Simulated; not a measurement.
# SrZn2Ge2: the cost of one run

Program: an electronic-structure code. Level of theory: DFT PBE, scalar-relativistic, plane waves, PAW. These are calculated values, not measurements.

## Step 1: The structure to begin with

It takes space group I4/mmm (No. 139, tetragonal). Conventional cell: a = 4.390 Å, b = 4.390 Å, c = 10.525 Å, α = 90.00°, β = 90.00°, γ = 90.00°. Sr (site symmetry 4/mmm) has 8 Ge at 3.35 Å and 8 Zn at 3.43 Å in its first shell of neighbours. Zn (site symmetry -4m2) has 4 Ge at 2.58 Å in its first shell of neighbours. Around Ge (site symmetry 4mm) lie 1 Ge at 2.53 Å and 4 Zn at 2.58 Å.

Structure file:

```
Sr Zn Ge
1.0
    -2.19492    2.19492    5.26249
     2.19492   -2.19492    5.26249
     2.19492    2.19492   -5.26249
Sr Zn Ge
1 2 2
Cartesian
  0.0000 0.0000 0.0000
  2.1949 0.0000 2.6312
  0.0000 2.1949 2.6312
  0.0000 0.0000 6.5299
  0.0000 0.0000 3.9951
```

(A quick probe on a coarse mesh, which set the mesh and smearing, is not shown.)

## Step 3: Relaxing cell and atoms

input.yaml

```yaml
crystal:
  lattice:
    - [-2.1949245787, 2.1949245787, 5.2624946394]
    - [2.1949245787, -2.1949245787, 5.2624946394]
    - [2.1949245787, 2.1949245787, -5.2624946394]
  atoms:
    - { symbol: Sr, position: [0.0, 0.0, 0.0] }
    - { symbol: Zn, position: [0.25, 0.75, 0.5] }
    - { symbol: Zn, position: [0.75, 0.25, 0.5] }
    - { symbol: Ge, position: [0.62041473, 0.62041473, 0.0] }
    - { symbol: Ge, position: [0.37958527, 0.37958527, 0.0] }
basis:
  ecutwfc: 420
kpoints:
  mp_grid: { grid: [12, 12, 12] }
hamiltonian:
  xc: pbe
scf:
  occupations: { method: gaussian, width: 0.1 }
output:
  forces: true
  stress: true
  eigenvalues: true
relax:
  adjacent_minimum: "off"
  f_tol: 0.01
  max_steps: 80
  cell: { stress_tol: 0.05 }
```

Launch:

```bash
$ dft run input.yaml --threads 1 --pin off --max-ram 2560MiB --backend cpu --events-out ev --progress --plain --runs-dir out
```

Q: Estimate wall time and peak memory on 1 thread of Intel Xeon Platinum 8488C (Sapphire Rapids), shared host.

About 1.9 min, with a peak of 0.83 GiB.
